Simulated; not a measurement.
# BeN2: a trial structure relaxed

Aim: relax BeN2 from this start, anatase type (I4_1/amd, No. 141), and see where it ends.

Computed with an electronic-structure code (DFT PBE, scalar-relativistic, plane waves, PAW, unless a step's input says otherwise).

2 further runs of the same task are left out: 2 set aside as unsound or not needed.

### 1 The system as given

Symmetry: I4_1/amd, No. 141, tetragonal system. The conventional cell has a = 3.304 Å, b = 3.304 Å, c = 8.304 Å, α = 90.00°, β = 90.00°, γ = 90.00°. Be (site symmetry -4m2) is surrounded by 6 N at 1.69 to 1.72 Å. N (site symmetry 2mm) is surrounded by 3 Be at 1.69 to 1.72 Å.

Structure file:

```
Be N
1.0
    -1.65179    1.65179    4.15196
     1.65179   -1.65179    4.15196
     1.65179    1.65179   -4.15196
Be N
2 4
Direct
  0.00000 0.00000 0.00000
  0.75000 0.25000 0.50000
  0.20660 0.20660 0.00000
  0.95660 0.45660 0.50000
  0.54340 0.04340 0.50000
  0.79340 0.79340 0.00000
```

### 2 Probe: one point at the start

File input.yaml:

```yaml
crystal:
  lattice:
    - [-1.6517933857, 1.6517933857, 4.1519583281]
    - [1.6517933857, -1.6517933857, 4.1519583281]
    - [1.6517933857, 1.6517933857, -4.1519583281]
  atoms:
    - { symbol: Be, position: [0.0, 0.0, 0.0] }
    - { symbol: Be, position: [0.75, 0.25, 0.5] }
    - { symbol: "N", position: [0.2066, 0.2066, 0.0] }
    - { symbol: "N", position: [0.9566, 0.4566, 0.5] }
    - { symbol: "N", position: [0.5434, 0.0434, 0.5] }
    - { symbol: "N", position: [0.7934, 0.7934, 0.0] }
basis:
  ecutwfc: 420
kpoints:
  mp_grid: { grid: [8, 8, 8] }
hamiltonian:
  xc: pbe
scf:
  occupations: { method: gaussian, width: 0.1 }
  lower_state_search: "off"
output:
  forces: true
  stress: true
  eigenvalues: true
```

Run with:

```
dft run input.yaml --threads 1 --pin off --max-ram 2560MiB --backend cpu --events-out ev --progress --plain --runs-dir out
```

Standard output, cut to the lines that bear on the results:

```text
Warning: RAYON_NUM_THREADS=1 ignored (pool sized by the plan → 1); use --threads N
[...]
Pseudopotentials: kind: paw
Pseudopotential: Be, paw, valence charge 2, recommended cutoff 420 eV (normal), Be.paw
Pseudopotential: N, paw, valence charge 5, recommended cutoff 420 eV (normal), N.paw
Functional definition: PBE
[...]
Crystal: 6 atoms, lattice volume = 45.313 Å³
Basis set: ecut = 420 eV, 897 PW (Γ), FFT grids on a1+a3, a2+a3, a3, exchange–correlation on 48×48×64 points (8 copies of the dense FFT grid, shifted against one another)
Bands: 18, of which v1, the nominal top of the filled ones, is band 12 counted from 1 (11 counted from 0)
Symmetry: 16 space group operations
[...]
--- Forces (eV/Å), atoms counted from 1 ---
  atom   1  Be    -0.00000000     0.00000000    -0.00000000
  atom   2  Be     0.00000000     0.00000000     0.00000000
  atom   3  N      0.00000000     0.00000000     0.86428158
  atom   4  N     -0.00000000     0.00000000     0.86428158
  atom   5  N     -0.00000000    -0.00000000    -0.86428158
  atom   6  N      0.00000000     0.00000000    -0.86428158
[...]
--- Stress (GPa, compression-positive) ---
       18.140860       0.000000      -0.000000
        0.000000      18.140860       0.000000
       -0.000000       0.000000      32.684864
  P = ⅓ Tr σ = 22.9889 GPa (229.889 kbar)
--- Band table (eV; the first three rows and the last of 59) ---
  k-point 0: bands = ["-11.3351", "-7.4794", "-6.0640", "-4.1465", "0.6098", "0.6098", "1.9593", "2.2952", "2.2952", "4.4844", "5.2599", "7.4383", "7.4383", "7.8070", "8.1014", "8.1014", "18.7526", "19.7402"]
[...]
```

Wall time 3 s (1 thread of Intel Xeon Platinum 8259CL at 2.50GHz (Skylake/Cascade Lake), shared host); peak memory 0.38 GiB.

Read-out: pressure 23.0 GPa, largest force 0.86 eV/Å, gap on this mesh none (metal). Stress or forces are large, so a loose relaxation on a coarse mesh comes first.

[end of part 1 of 4]
